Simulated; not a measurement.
# TePb2Se (ordered alloy on rocksalt lattice): optics runs under varied settings

Which of these optics inputs for TePb2Se (ordered alloy on rocksalt lattice) end well? Each is run as it stands.

Method: plane waves, PAW; the settings change from run to run, as each input shows.

## Step 1: Starting point

The structure is trigonal, space group R-3m (No. 166). Conventional cell: a = 4.495 Å, b = 4.495 Å, c = 21.997 Å, α = 90.00°, β = 90.00°, γ = 120.00°. Se (site symmetry -3m) has 6 Pb at 3.11 Å as nearest neighbours. Te (site symmetry -3m) is surrounded by 6 Pb at 3.25 Å. Around Pb (site symmetry 3m) lie 3 Se at 3.11 Å and 3 Te at 3.25 Å.

As a file:

```cif
data_structure
_symmetry_space_group_name_H-M 'R-3m:H'
_symmetry_Int_Tables_number 166
_cell_length_a 4.4947
_cell_length_b 4.4947
_cell_length_c 21.9966
_cell_angle_alpha 90.000
_cell_angle_beta 90.000
_cell_angle_gamma 120.000
_cell_volume 384.85
loop_
_atom_site_label
_atom_site_type_symbol
_atom_site_symmetry_multiplicity
_atom_site_Wyckoff_symbol
_atom_site_fract_x
_atom_site_fract_y
_atom_site_fract_z
_atom_site_occupancy
Se1 Se 3 a 0.00000 0.00000 0.00000 1
Te1 Te 3 b 0.66667 0.33333 0.83333 1
Pb1 Pb 6 c 0.33333 0.66667 0.92207 1
```

The cell was relaxed beforehand with r2SCAN; those runs aren't shown.

## Step 2: Input 1

Input file input.yaml:

```yaml
crystal:
  lattice:
    - [2.2473629599, 1.29751561, 7.3321901294]
    - [-2.2473629599, 1.29751561, 7.3321901294]
    - [0.0, -2.5950312196, 7.3321901295]
  atoms:
    - { symbol: Se, position: [1.0, 0.0, 0.0] }
    - { symbol: Te, position: [0.5, 0.5, 0.5] }
    - { symbol: Pb, position: [0.255404984, 0.255404984, 0.255404984] }
    - { symbol: Pb, position: [0.744595016, 0.744595016, 0.744595016] }
kpoints:
  mp_grid: { grid: [4, 4, 4] }
hamiltonian:
  xc: r2scan
scf:
  occupations: { method: fixed }
output:
  optics:
    e_range: [2, 6]
    de: 0.2
    sigma: 0.4
    scissors: 1.0
    scheme: fermi_dirac
    bands: auto
    kdotp_interpolation: "off"
```

Command:

```sh
dft run input.yaml --threads 4 --pin off --max-ram 3686MiB --backend cpu --events-out ev --progress --plain --runs-dir out
```

Log:

```text
Warning: RAYON_NUM_THREADS=4 ignored (pool sized by the plan → 4); use --threads N
basis.fft_grid_basis auto: the FFT boxes are laid along the combinations [[1, 0, -1], [0, 1, -1], [0, 0, 1]] of the cell's own vectors, 4.495, 4.495 and 7.778 Å long. The dense box has 36×36×60 points. Along the cell's own vectors, as sized, it would have 60×60×60, 2.78 times as many. Of the 12 symmetry operations that the crystal satisfies within crystal.symmetry.tolerance (time reversal apart; of a slab, those that keep its plane) the dense box along the cell's own vectors carries 12, and the one as laid loses 8 of those. basis.fft_grid_basis: typed keeps the cell's own vectors: state it where this run's energies or levels are differenced outside the engine with another run's, or held beside a run that keeps those vectors.
Engine: dft, aarch64-unknown-linux-gnu
Pseudopotentials: kind: paw
Pseudopotential: Se, paw, valence charge 16, recommended cutoff 500 eV (meta_gga), Se.paw
Pseudopotential: Te, paw, valence charge 16, recommended cutoff 500 eV (meta_gga), Te.paw
Pseudopotential: Pb, paw, valence charge 14, recommended cutoff 500 eV (meta_gga), Pb.paw
Functional definition: r2SCAN
  parameter k0 = 0.174
  parameter k1 = 0.065
  parameter a1 = 4.9479
  exchange = r2scan_x(k0 = k0, k1 = k1, a1 = a1)
  correlation = r2scan_c
Crystal: 4 atoms, lattice volume = 128.283 Å³
Basis set: ecut = 500 eV, 3261 PW (Γ), FFT grids on a1−a3, a2−a3, a3, exchange–correlation on 144×144×240 points (64 copies of the dense FFT grid, shifted against one another)
Bands: 36, of which v1, the nominal top of the filled ones, is band 30 counted from 1 (29 counted from 0)
Symmetry: 12 space group operations
Space group: R-3m (ITA 166), of the structure as read, at distance tolerance 5.0e-5 Å
k-points: 13 of 64
Non-local potential: Se, projectors of the file, l = 0: 2, l = 1: 2, l = 2: 3, l = 3: 1
Non-local potential: Te, projectors of the file, l = 0: 2, l = 1: 2, l = 2: 2, l = 3: 2
Non-local potential: Pb, projectors of the file, l = 0: 2, l = 1: 2, l = 2: 2, l = 3: 2
PAW form: soft (Blöchl's): semilocal exchange-correlation on the pseudo side does not see the compensation charge
PAW frozen core: Se, regenerated for the run's functional (the file was generated under x = pbe(κ = 0.804, μ = 0.2195149727645171), c = pbe(β = 0.06672455060314922))
PAW frozen core: Te, regenerated for the run's functional (the file was generated under x = pbe(κ = 0.804, μ = 0.2195149727645171), c = pbe(β = 0.06672455060314922))
PAW frozen core: Pb, regenerated for the run's functional (the file was generated under x = pbe(κ = 0.804, μ = 0.2195149727645171), c = pbe(β = 0.06672455060314922))
PAW one-centre angular grid: Se, 590 points (default); XC on 160 Gauss nodes
PAW one-centre angular grid: Te, 590 points (default); XC on 160 Gauss nodes
PAW one-centre angular grid: Pb, 590 points (default); XC on 160 Gauss nodes
Initial density: superposition of atomic densities (neutral atoms: chi_scale 0, normalization atom), corrected by the library's trained network
Initial wavefunctions: pseudopotential atomic-orbital guess
Functional: x = r2scan, c = r2scan; τ floored in thin density (d = 2e-4 eV/Å³)
SCF iter   1: F=—  HF=-36316.982157 eV  |F-HF|=—  |Δ(HF+E_count)|=         —  Δρ=5.56e-3  dr2=4.17e-2  dr2_τ=4.53e-3  ethr=1.77e-3  ⟨swp⟩=5.0  Hψ=1655  notcnv=0  defer=42
preconditioner: auto → Resta (q_TF=auto, 2.404 Å⁻¹)  ε∞=2.9  [insulator: Δε(μ)=0.888 eV  Ē_g=14.943 eV  n_scr=28 (ndim 8)  ℏωp=20.7 eV  f_vac=0.019  ε∞_Penn≈2.9]
SCF iter   2: F=—  HF=-36316.981856 eV  |F-HF|=—  |Δ(HF+E_count)|=   3.01e-4  Δρ=2.22e-3  dr2=6.66e-3  dr2_τ=3.33e-4  ethr=6.96e-5  ⟨swp⟩=2.5  Hψ=878  notcnv=0  defer=50
SCF iter   3: F=—  HF=-36316.981525 eV  |F-HF|=—  |Δ(HF+E_count)|=   3.31e-4  Δρ=7.49e-4  dr2=9.02e-4  dr2_τ=3.07e-5  ethr=1.11e-5  ⟨swp⟩=2.3  Hψ=720  notcnv=0  defer=50
SCF iter   4: F=—  HF=-36316.981685 eV  |F-HF|=—  |Δ(HF+E_count)|=   1.60e-4  Δρ=2.81e-4  dr2=6.90e-5  dr2_τ=4.18e-6  ethr=1.50e-6  ⟨swp⟩=2.7  Hψ=853  notcnv=0  defer=50
SCF iter   5: F=—  HF=-36316.981730 eV  |F-HF|=—  |Δ(HF+E_count)|=   4.54e-5  Δρ=7.08e-5  dr2=4.38e-6  dr2_τ=1.54e-7  ethr=1.15e-7  ⟨swp⟩=2.0  Hψ=837  notcnv=0  defer=30
SCF iter   6: F=—  HF=-36316.981730 eV  |F-HF|=—  |Δ(HF+E_count)|=   3.39e-7  Δρ=7.62e-6  dr2=9.75e-8  dr2_τ=6.37e-9  ethr=7.30e-9  ⟨swp⟩=3.0  Hψ=776  notcnv=0  defer=25
SCF iter   7: F=—  HF=-36316.981730 eV  |F-HF|=—  |Δ(HF+E_count)|=   7.43e-8  Δρ=2.67e-6  dr2=7.84e-9  dr2_τ=3.58e-10  ethr=1.63e-10  ⟨swp⟩=2.0  Hψ=772  notcnv=0  defer=25
SCF iter   8: F=—  HF=-36316.981730 eV  |F-HF|=—  |Δ(HF+E_count)|=   5.94e-9  Δρ=7.77e-7  dr2=7.91e-10  dr2_τ=4.45e-11  ethr=1.31e-11  ⟨swp⟩=2.0  Hψ=837  notcnv=0  defer=25
SCF iter   9: F=—  HF=-36316.981730 eV  |F-HF|=—  |Δ(HF+E_count)|=  3.78e-10  Δρ=2.39e-7  dr2=8.69e-11  dr2_τ=2.73e-12  ethr=1.32e-12  ⟨swp⟩=2.0  Hψ=837  notcnv=0  defer=25
SCF iter  10: F=-36316.981730 eV  HF=-36316.981730 eV  |F-HF|=1.46e-11  |Δ(HF+E_count)|=  4.37e-11  Δρ=5.41e-8  dr2=4.15e-12  dr2_τ=1.57e-13  ethr=1.00e-12  ⟨swp⟩=9.9  Hψ=2038  notcnv=0
SCF 1 converged in 10 iterations: F = -36316.981730 eV  dr2 = 4.15e-12
NSCF: frozen V_eff on 13 k-points
NSCF: frozen V_eff on 1 k-points
NSCF: frozen V_eff on 1 k-points
NSCF: frozen V_eff on 1 k-points
SCF converged after 10 iterations
Free energy (F): -36316.981730 eV
Harris-Foulkes:  -36316.981730 eV  (|F-HF|=1.46e-11)
Internal energy: -36316.981730 eV  (E = F + TS)
E sigma→0 (E₀):  -36316.981730 eV
Fermi energy:    8.240391 eV
--- Per-component energies (eV) ---
  E_band       = -805.249822
  E_kinetic    = 871.775802
  E_local      = -6040.425142  (includes V_loc(G=0)·N_el)
  E_nonlocal   = -204.089818
  E_hartree    = 2953.402970
  E_xc         = -630.844271
  E_vxc        = -508.030156  (∫ρ·V_xc dr)
  E_paw        = -27474.744807  (= ΣΔE_a)
  E_vpaw       = -864.245142  (= ΣTr[D̂ρ^β])
  E_aug_tail   = -0.000206  (compensation charges beyond the density's cutoff)
  E_vtau       = 32.958784  (kinetic-family band-sum trace: ∫τ·v_τ [+ j·A + Jᵃ·Aᵃ] dr)
  E_ewald      = -5792.507350
  E_core_change = 0.451090  (= ΣΔE_core)
  E_smearing   = -0.000000  (= −TS)
  E_closure    = 0.000000  (closes the sum)
  Σ components = -36316.981730   (vs F -36316.981730, Δ=0.00e0)
--- Band table (eV; the first three rows and the last of 13) ---
  k-point 0: bands = ["-39.5997", "-39.5997", "-39.5880", "-39.5880", "-39.5821", "-28.6407", "-28.6407", "-28.6395", "-28.6229", "-28.6229", "-9.1751", "-9.1751", "-9.1581", "-9.1581", "-9.1549", "-9.1542", "-9.1542", "-9.1536", "-9.1330", "-9.1330", "-5.1574", "-3.2301", "-0.5111", "2.1979", "6.4176", "6.4176", "6.6503", "7.3371", "7.3371", "8.2394", "9.1854", "9.9794", "9.9794", "12.8958", "12.8958", "12.9188"]
  k-point 1: bands = ["-39.5997", "-39.5996", "-39.5880", "-39.5880", "-39.5821", "-28.6408", "-28.6407", "-28.6392", "-28.6229", "-28.6224", "-9.1985", "-9.1702", "-9.1648", "-9.1601", "-9.1565", "-9.1483", "-9.1463", "-9.1449", "-9.1397", "-9.1332", "-4.8063", "-2.9299", "-0.1574", "1.1207", "4.7029", "5.9991", "6.3603", "6.6940", "6.8665", "7.6458", "10.1004", "10.9907", "11.1351", "12.2337", "12.4031", "13.3210"]
  k-point 2: bands = ["-39.5997", "-39.5996", "-39.5880", "-39.5880", "-39.5821", "-28.6410", "-28.6407", "-28.6390", "-28.6228", "-28.6220", "-9.2184", "-9.1917", "-9.1625", "-9.1615", "-9.1529", "-9.1517", "-9.1384", "-9.1341", "-9.1337", "-9.1298", "-4.3550", "-2.5166", "0.0359", "0.0732", "4.8624", "5.0388", "5.6461", "6.2511", "6.2704", "6.3162", "11.5976", "11.6399", "11.9131", "12.1755", "12.4834", "13.3965"]
  k-point 12: bands = ["-39.5997", "-39.5997", "-39.5880", "-39.5880", "-39.5821", "-28.6407", "-28.6407", "-28.6395", "-28.6229", "-28.6229", "-9.1679", "-9.1679", "-9.1618", "-9.1618", "-9.1556", "-9.1526", "-9.1518", "-9.1518", "-9.1390", "-9.1390", "-5.0460", "-3.5911", "0.5492", "1.1945", "6.4351", "6.4351", "7.2162", "7.2162", "7.3357", "7.4637", "10.6000", "10.9306", "11.0914", "11.0914", "11.2796", "11.2796"]
```

Run time: 27 s. Hardware: 4 threads of Arm Neoverse N1, shared host; peak memory 0.97 GiB.

optics.tsv begins:

```
# eps_inf(xx yy zz) = 16.281981 16.281981 16.386719
# eps_inf_bands = all
# eps_inf_summed_bands(xx yy zz) = 16.261086 16.261086 16.365862
# eps_inf_completed(xx yy zz) = 16.281981 16.281981 16.386719
# eps_inf_relative_error = 0.1559
# f_sum_n_eff(xx yy zz) = 59.095961 59.095961 59.071835 of n_electrons = 60.000000
# n_bands = 139
# n_bands_set_by = photon_energy
# valid_up_to_ev = 42.063643
# least_direct_gap_ev = 8.845294e-1 at k(fractional) = 0.000000 -0.500000 -0.500000, k_point = 6, channel = 0, bands = 29 30 (counted from 0)
```

The dielectric function from optics.tsv (yy equals xx), one row in 1:

```csv
E (eV),ε₂ xx,ε₂ zz,ε₁ xx,ε₁ zz
2.00,6.79,7.50,23.03,22.96
2.20,9.36,10.19,23.90,23.53
2.40,12.60,13.43,24.27,23.46
2.60,16.35,16.92,23.77,22.42
2.80,20.26,20.18,22.14,20.34
3.00,23.89,22.84,19.33,17.48
3.20,26.84,24.79,15.41,14.17
3.40,28.68,26.13,10.61,10.55
3.60,29.04,26.80,5.36,6.59
3.80,27.80,26.51,0.33,2.37
4.00,25.21,25.04,-3.83,-1.65
4.20,21.89,22.57,-6.71,-4.90
4.40,18.45,19.62,-8.32,-7.10
4.60,15.34,16.70,-8.97,-8.37
4.80,12.70,14.02,-9.02,-8.98
5.00,10.50,11.58,-8.74,-9.15
5.20,8.65,9.37,-8.27,-8.93
5.40,7.08,7.44,-7.64,-8.38
5.60,5.77,5.85,-6.89,-7.55
5.80,4.74,4.66,-6.03,-6.57
6.00,4.00,3.84,-5.16,-5.57
```

Tallest peaks of ε₂ (mean of the periodic axes): 28.3 at 3.60 eV.

## Step 3: Input 2

input.yaml, as its differences from that of step 2:

```diff
@@ -13,3 +13,3 @@
 hamiltonian:
-  xc: r2scan
+  xc: pbe
 scf:
@@ -18,7 +18,7 @@
   optics:
-    e_range: [2, 6]
-    de: 0.2
-    sigma: 0.4
-    scissors: 1.0
-    scheme: fermi_dirac
+    e_range: [0, 15]
+    de: 0.05
+    sigma: 0.03
+    scissors: 0.3
+    scheme: gaussian
     bands: auto
```

Command:

```sh
dft run input.yaml --threads 4 --pin off --max-ram 3686MiB --backend cpu --events-out ev --progress --plain --runs-dir out
```

Log:

```text
Warning: RAYON_NUM_THREADS=4 ignored (pool sized by the plan → 4); use --threads N
basis.fft_grid_basis auto: the FFT boxes are laid along the combinations [[1, 0, -1], [0, 1, -1], [0, 0, 1]] of the cell's own vectors, 4.495, 4.495 and 7.778 Å long. The dense box has 32×32×54 points. Along the cell's own vectors, as sized, it would have 54×54×54, 2.85 times as many. Of the 12 symmetry operations that the crystal satisfies within crystal.symmetry.tolerance (time reversal apart; of a slab, those that keep its plane) the dense box along the cell's own vectors carries 12, and the one as laid loses 8 of those. basis.fft_grid_basis: typed keeps the cell's own vectors: state it where this run's energies or levels are differenced outside the engine with another run's, or held beside a run that keeps those vectors.
[... 2 set-up lines as earlier in the session ...]
Pseudopotential: Se, paw, valence charge 16, recommended cutoff 420 eV (normal), Se.paw
Pseudopotential: Te, paw, valence charge 16, recommended cutoff 420 eV (normal), Te.paw
Pseudopotential: Pb, paw, valence charge 14, recommended cutoff 420 eV (normal), Pb.paw
Functional definition: PBE
  parameter kappa = 0.804
  parameter beta = 0.06672455060314922
  exchange = pbe_x(kappa = kappa, mu = beta*pi^2/3)
  correlation = pbe_c(beta = beta)
Crystal: 4 atoms, lattice volume = 128.283 Å³
Basis set: ecut = 420 eV, 2491 PW (Γ), FFT grids on a1−a3, a2−a3, a3
Bands: 36, of which v1, the nominal top of the filled ones, is band 30 counted from 1 (29 counted from 0)
[... 2 set-up lines as earlier in the session ...]
k-points: 13 of 64
[... 4 set-up lines as earlier in the session ...]
PAW one-centre angular grid: Se, 590 points (default); XC on 64 Gauss nodes
PAW one-centre angular grid: Te, 590 points (default); XC on 64 Gauss nodes
PAW one-centre angular grid: Pb, 590 points (default); XC on 64 Gauss nodes
[... 2 set-up lines as earlier in the session ...]
Functional: x = pbe(κ = 0.804, μ = 0.2195149727645171), c = pbe(β = 0.06672455060314922)
SCF iter   1: F=—  HF=-36263.773583 eV  |F-HF|=—  |Δ(HF+E_count)|=         —  Δρ=6.46e-4  dr2=7.15e-4  ethr=1.77e-3  ⟨swp⟩=5.0  Hψ=1586  notcnv=0  defer=42
preconditioner: auto → Resta (q_TF=auto, 2.404 Å⁻¹)  ε∞=3.1  [insulator: Δε(μ)=0.593 eV  Ē_g=14.189 eV  n_scr=28 (ndim 8)  ℏωp=20.7 eV  f_vac=0.019  ε∞_Penn≈3.1]
SCF iter   2: F=—  HF=-36263.770756 eV  |F-HF|=—  |Δ(HF+E_count)|=   2.83e-3  Δρ=3.74e-4  dr2=1.37e-4  ethr=1.19e-6  ⟨swp⟩=3.1  Hψ=1126  notcnv=0  defer=50
SCF iter   3: F=—  HF=-36263.770801 eV  |F-HF|=—  |Δ(HF+E_count)|=   4.46e-5  Δρ=2.03e-4  dr2=4.17e-5  ethr=2.29e-7  ⟨swp⟩=2.2  Hψ=834  notcnv=0  defer=43
SCF iter   4: F=—  HF=-36263.770844 eV  |F-HF|=—  |Δ(HF+E_count)|=   4.32e-5  Δρ=5.50e-5  dr2=4.10e-6  ethr=6.95e-8  ⟨swp⟩=2.9  Hψ=701  notcnv=0  defer=36
SCF iter   5: F=—  HF=-36263.770841 eV  |F-HF|=—  |Δ(HF+E_count)|=   3.28e-6  Δρ=2.57e-5  dr2=8.69e-7  ethr=6.84e-9  ⟨swp⟩=2.0  Hψ=837  notcnv=0  defer=29
SCF iter   6: F=—  HF=-36263.770841 eV  |F-HF|=—  |Δ(HF+E_count)|=   3.30e-7  Δρ=4.83e-6  dr2=2.73e-8  ethr=1.45e-9  ⟨swp⟩=2.0  Hψ=837  notcnv=0  defer=29
SCF iter   7: F=—  HF=-36263.770841 eV  |F-HF|=—  |Δ(HF+E_count)|=   3.14e-8  Δρ=1.42e-6  dr2=2.86e-9  ethr=4.55e-11  ⟨swp⟩=2.5  Hψ=777  notcnv=0  defer=29
SCF iter   8: F=—  HF=-36263.770841 eV  |F-HF|=—  |Δ(HF+E_count)|=  8.37e-10  Δρ=5.04e-7  dr2=2.78e-10  ethr=4.76e-12  ⟨swp⟩=2.2  Hψ=785  notcnv=0  defer=29
SCF iter   9: F=-36263.770841 eV  HF=-36263.770841 eV  |F-HF|=7.28e-12  |Δ(HF+E_count)|=  7.28e-12  Δρ=7.29e-8  dr2=9.02e-12  ethr=1.00e-12  ⟨swp⟩=8.8  Hψ=2284  notcnv=0
SCF 1 converged in 9 iterations: F = -36263.770841 eV  dr2 = 9.02e-12
NSCF: frozen V_eff on 13 k-points
NSCF: frozen V_eff on 1 k-points
NSCF: frozen V_eff on 1 k-points
NSCF: frozen V_eff on 1 k-points
SCF converged after 9 iterations
Free energy (F): -36263.770841 eV
Harris-Foulkes:  -36263.770841 eV  (|F-HF|=7.28e-12)
Internal energy: -36263.770841 eV  (E = F + TS)
E sigma→0 (E₀):  -36263.770841 eV
Fermi energy:    8.377792 eV
--- Per-component energies (eV) ---
  E_band       = -763.067050
  E_kinetic    = 872.822775
  E_local      = -6034.512454  (includes V_loc(G=0)·N_el)
  E_nonlocal   = -206.051671
  E_hartree    = 2948.329427
  E_xc         = -670.579289
  E_vxc        = -467.555687  (∫ρ·V_xc dr)
  E_paw        = -27381.271526  (= ΣΔE_a)
  E_vpaw       = -824.428069  (= ΣTr[D̂ρ^β])
  E_aug_tail   = -0.000752  (compensation charges beyond the density's cutoff)
  E_ewald      = -5792.507350
  E_smearing   = -0.000000  (= −TS)
  E_closure    = 0.000000  (closes the sum)
  Σ components = -36263.770841   (vs F -36263.770841, Δ=0.00e0)
--- Band table (eV; the first three rows and the last of 13) ---
  k-point 0: bands = ["-38.6543", "-38.6543", "-38.6433", "-38.6433", "-38.6383", "-27.6810", "-27.6800", "-27.6800", "-27.6633", "-27.6633", "-8.3563", "-8.3563", "-8.3387", "-8.3387", "-8.3374", "-8.3374", "-8.3353", "-8.3341", "-8.3137", "-8.3137", "-4.4873", "-2.6586", "-0.0988", "2.3802", "6.7060", "6.7060", "6.9308", "7.5918", "7.5918", "8.3767", "9.0296", "9.9324", "9.9324", "12.7358", "12.7358", "12.7582"]
  k-point 1: bands = ["-38.6543", "-38.6543", "-38.6433", "-38.6433", "-38.6383", "-27.6808", "-27.6801", "-27.6800", "-27.6633", "-27.6629", "-8.3777", "-8.3518", "-8.3465", "-8.3406", "-8.3385", "-8.3287", "-8.3267", "-8.3263", "-8.3201", "-8.3136", "-4.1512", "-2.3777", "0.2335", "1.4117", "4.9840", "6.2817", "6.6227", "6.9466", "7.0306", "7.8529", "10.0079", "10.8493", "11.0729", "12.0926", "12.2656", "13.1356"]
  k-point 2: bands = ["-38.6543", "-38.6542", "-38.6433", "-38.6433", "-38.6383", "-27.6807", "-27.6803", "-27.6801", "-27.6633", "-27.6625", "-8.3959", "-8.3711", "-8.3443", "-8.3421", "-8.3340", "-8.3334", "-8.3188", "-8.3150", "-8.3140", "-8.3103", "-3.7197", "-1.9895", "0.4096", "0.4520", "5.1239", "5.2995", "5.9298", "6.4518", "6.5290", "6.5305", "11.4498", "11.4804", "11.8207", "12.0523", "12.3507", "13.2055"]
  k-point 12: bands = ["-38.6543", "-38.6543", "-38.6433", "-38.6433", "-38.6383", "-27.6811", "-27.6800", "-27.6800", "-27.6633", "-27.6633", "-8.3498", "-8.3498", "-8.3440", "-8.3440", "-8.3361", "-8.3330", "-8.3327", "-8.3327", "-8.3198", "-8.3198", "-4.3793", "-3.0050", "0.8829", "1.4888", "6.7206", "6.7206", "7.4678", "7.4678", "7.4801", "7.6432", "10.4954", "10.7532", "11.0009", "11.0009", "11.1986", "11.1986"]
```

Wall time 18 s (4 threads of Arm Neoverse N1, shared host); peak memory 0.68 GiB.

The dielectric function from optics.tsv (yy equals xx), one row in 18 (narrow peaks fall between the rows):

```tsv
E (eV)	ε₂ xx	ε₂ zz	ε₁ xx	ε₁ zz
0.70	0.00	0.00	31.64	31.47
1.60	0.00	0.00	48.58	48.87
2.50	127.96	15.33	17.31	-54.07
3.40	11.51	25.76	3.81	-2.44
4.30	9.21	6.94	-0.51	-11.30
5.20	0.31	0.07	-1.24	-1.66
6.10	4.57	0.72	-3.52	-1.39
7.00	10.30	0.42	0.11	-1.44
7.90	2.79	4.59	-3.55	-1.42
8.80	2.69	2.44	-0.32	-2.50
9.70	2.28	2.31	-1.24	-2.68
10.60	1.09	1.54	-1.76	-1.25
11.50	1.41	1.21	-0.09	-1.74
12.40	0.92	0.58	-0.30	-1.22
13.30	0.97	0.62	-1.02	-1.25
14.20	0.37	0.51	0.08	0.12
```

Tallest peaks of ε₂ (mean of the periodic axes): 171.0 at 1.85 eV, 154.0 at 2.45 eV, 150.2 at 2.85 eV.

## Step 4: Summary

| input | settings | ended | result | time |
| --- | --- | --- | --- | --- |
| 1 | r2SCAN, 4×4×4, fermi-dirac width 0.4 eV, scissors 1 eV | converged | ε∞ 16.28 (xx, yy), 16.39 (zz); tallest peak of ε₂: 28.3 at 3.60 eV | 27 s |
| 2 | PBE, 4×4×4, gaussian width 0.03 eV, scissors 0.3 eV | converged | ε∞ 25.06 (xx, yy), 25.34 (zz); tallest peak of ε₂: 171.0 at 1.85 eV | 18 s |

In words: 2 converged. These values shouldn't be quoted for the material: the settings weren't chosen for accuracy.
